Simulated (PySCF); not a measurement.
**CHBClNO (SMILES O=C=NBCl): levels of theory compared**

Wanted: a comparison of 6 runs (HF/STO-3G, HF/6-31G**, HF/6-311+G**, HF/def2-TZVP, BP86/3-21G, B3LYP/6-31G*) of CHBClNO. 

Program for the calculation: PySCF 2.14.0.

## Step 1: The molecule

CHBClNO has 6 atoms, charge 0, and is taken as a singlet. SMILES: `O=C=NBCl`. The shape is that of a PBE0-D4/def2-TZVP optimisation. This is one conformer, not always the lowest.

Bond lengths: O1–C2 1.158 Å, C2–N3 1.201 Å, N3–B4 1.405 Å, B4–Cl5 1.751 Å, B4–H6 1.188 Å. Angles: O1–C2–N3 175.5°, C2–N3–B4 151.0°, N3–B4–Cl5 120.8°, N3–B4–H6 120.8°, Cl5–B4–H6 118.4°.

## Step 2: Energy and gradient at HF/STO-3G (run 1)

job.py reads:

```python
from pyscf import gto

mol = gto.M(
    atom='''
O   -0.576200  -2.573500  -0.042300
C   -0.208400  -1.485700   0.108200
N    0.227800  -0.389200   0.333900
B    0.287300   0.988100   0.065000
Cl  -0.690300   1.696500  -1.203300
H    1.001700   1.700000   0.692200
''',
    max_memory=1860,
    basis='sto-3g',
    verbose=4,
)

mf = mol.RHF()
mf.conv_tol = 1e-10
mf.kernel()
if not mf.converged:
    mf = mf.newton().run(mf.mo_coeff, mf.mo_occ)

energy = mf.e_tot
print('E(%s) = %.9f' % ('HF', energy))
grad = mf.nuc_grad_method().kernel()
dip = mf.dip_moment()
pop, q = mf.mulliken_pop()
```

Started as:

```bash
$ OMP_NUM_THREADS=1 python job.py
```

Output:

```text
PySCF version 2.14.0

[... 62 lines left out ...]
converged SCF energy = -644.562425630667
[... 13 lines left out ...]
Dipole moment(X, Y, Z, Debye):  0.70071, -0.69514,  0.95270
[... 37 lines left out ...]
charge of    5H =     -0.03394
```

Wall time 1.5 s (1 thread of Intel Xeon at 2.70GHz, shared host); peak memory 0.12 GiB.

## Step 3: Energy and forces at HF/6-31G(d,p) (spherical functions) (run 2)

job.py reads:

```python
import pyscf.grad
from pyscf import gto, scf

mol = gto.M(
    atom='''
O   -0.576200  -2.573500  -0.042300
C   -0.208400  -1.485700   0.108200
N    0.227800  -0.389200   0.333900
B    0.287300   0.988100   0.065000
Cl  -0.690300   1.696500  -1.203300
H    1.001700   1.700000   0.692200
''',
    charge=0,
    max_memory=1860,
    basis='6-31g**',
    verbose=4,
)

hf = scf.RHF(mol)
hf.conv_tol = 1e-10
hf.kernel()
if not hf.converged:
    hf = hf.newton().run(hf.mo_coeff, hf.mo_occ)

etot = hf.e_tot
print(f'total energy: {etot:.8f} hartree')
grad = hf.Gradients().kernel()
hf.analyze()
```

Started as:

```bash
$ OMP_NUM_THREADS=1 python job.py
```

Output:

```text
PySCF version 2.14.0

[... 92 lines left out ...]
MO #4   energy= -11.4456831768208  occ= 2
[... 14 lines left out ...]
MO #19  energy= -0.513547542600707 occ= 2
[... 14 lines left out ...]
MO #34  energy= 0.616096223605494  occ= 0
[... 14 lines left out ...]
MO #49  energy= 1.24340224615288   occ= 0
[... 14 lines left out ...]
MO #64  energy= 2.08436987046222   occ= 0
[... 14 lines left out ...]
MO #79  energy= 3.82873941103128   occ= 0
[... 88 lines left out ...]
Dipole moment(X, Y, Z, Debye):  0.67288,  0.52508,  0.62631
```

Wall time 6.9 s (1 thread of Intel Xeon at 2.70GHz, shared host); peak memory 0.16 GiB.

Run 3 isn't shown in full; the table further down has it.

## Step 4: Energy and forces at HF/def2-TZVP (run 4)

job.py reads:

```python
import pyscf.grad
from pyscf import gto

mol = gto.M(
    atom='''
O     -0.576200    -2.573500    -0.042300
C     -0.208400    -1.485700     0.108200
N      0.227800    -0.389200     0.333900
B      0.287300     0.988100     0.065000
Cl    -0.690300     1.696500    -1.203300
H      1.001700     1.700000     0.692200
''',
    verbose=4,
    basis='def2-tzvp',
    max_memory=1860,
    spin=0,
)

mf = mol.RHF()
mf.conv_tol = 1e-10
mf.kernel()
if not mf.converged:
    mf = mf.newton().run(mf.mo_coeff, mf.mo_occ)

energy = mf.e_tot
print('E(%s) = %.9f' % ('HF', energy))
grad = mf.Gradients().kernel()
mf.analyze()
```

Started as:

```bash
$ OMP_NUM_THREADS=1 python job.py
```

Output:

```text
PySCF version 2.14.0

[... 105 lines left out ...]
MO #17  energy= -0.641243334176356 occ= 2
[... 29 lines left out ...]
MO #47  energy= 0.637008835775521  occ= 0
[... 29 lines left out ...]
MO #77  energy= 1.80678746960725   occ= 0
[... 29 lines left out ...]
MO #107 energy= 2.770470374673     occ= 0
[... 29 lines left out ...]
MO #137 energy= 5.00224663977096   occ= 0
[... 29 lines left out ...]
MO #167 energy= 45.7151391396509   occ= 0
[... 176 lines left out ...]
Dipole moment(X, Y, Z, Debye):  0.61167,  0.71404,  0.51233
```

It took 60 s on 1 thread of Intel Xeon at 2.70GHz, shared host; peak memory 0.86 GiB.

Run 5 isn't shown in full; the table further down has it.

## Step 5: Energy and forces at B3LYP/6-31G(d) (Cartesian functions) (run 6)

job.py reads:

```python
import pyscf.grad
from pyscf import gto, dft

mol = gto.M(
    atom='''
O       -0.576200      -2.573500      -0.042300
C       -0.208400      -1.485700       0.108200
N        0.227800      -0.389200       0.333900
B        0.287300       0.988100       0.065000
Cl      -0.690300       1.696500      -1.203300
H        1.001700       1.700000       0.692200
''',
    max_memory=1860,
    basis='6-31g*',
    verbose=4,
    spin=0,
    cart=True,
)

myscf = dft.RKS(mol)
myscf.xc = 'b3lyp'
myscf.conv_tol = 1e-10
myscf.grids.level = 5
myscf.kernel()
if not myscf.converged:
    myscf = myscf.newton().run(myscf.mo_coeff, myscf.mo_occ)

etot = myscf.e_tot
print('Final energy', etot)
grad = myscf.Gradients().kernel()
dip = myscf.dip_moment()
pop, q = myscf.mulliken_pop()
```

Started as:

```bash
$ OMP_NUM_THREADS=1 python job.py
```

Output:

```text
PySCF version 2.14.0

[... 77 lines left out ...]
converged SCF energy = -653.809700553978
Final energy -653.8097005539776
[... 13 lines left out ...]
Dipole moment(X, Y, Z, Debye):  0.45698,  0.18009,  0.46848
[... 88 lines left out ...]
charge of    5H =      0.01856
```

Wall time 29 s (1 thread of Intel Xeon at 2.70GHz, shared host); peak memory 0.79 GiB.

## Step 6: Overview of the runs

| run | level | integration grid | Cartesian functions | energy (Eh) | dipole moment (D) | HOMO energy (eV) | LUMO energy (eV) | wall time |
| --- | --- | --- | --- | --- | --- | --- | --- | --- |
| 1 | HF/STO-3G | – | no | -644.562426 | 1.37 | -9.78 | 4.97 | 1.5 s |
| 2 | HF/6-31G** (spherical functions) | – | no | -652.015313 | 1.06 | -12.41 | 2.12 | 6.9 s |
| 3 | HF/6-311+G** | – | no | -652.093527 | 1.13 | -12.54 | 1.29 | 18 s |
| 4 | HF/def2-TZVP | – | no | -652.124167 | 1.07 | -12.48 | 1.83 | 60 s |
| 5 | BP86/3-21G | 5 | no | -650.551907 | 0.86 | -7.67 | -2.74 | 13 s |
| 6 | B3LYP/6-31G* (Cartesian functions) | 5 | yes | -653.809701 | 0.68 | -8.68 | -1.86 | 29 s |

## Step 7: Summary of results

| quantity | value |
| --- | --- |
| run 6: total energy | -653.80970 Eh |
| run 6: dipole moment | 0.68 D |
| run 6: HOMO energy | -8.68 eV |
| run 6: LUMO energy | -1.86 eV |
| run 6: HOMO–LUMO gap | 6.82 eV |
| run 6: largest force on an atom | 1.446 eV/Å |

**Reading.** The dipole moment (its size) runs from 0.68 D (B3LYP/6-31G*) to 1.37 D (HF/STO-3G). The two ends differ in method and basis. The HOMO–LUMO gap runs from 4.92 eV (BP86/3-21G) to 14.75 eV (HF/STO-3G). Totals of different functionals can't be ranked against each other. In run 1 the basis is minimal, so the values are rough. All runs together took 2.1 min, the longest 60 s.
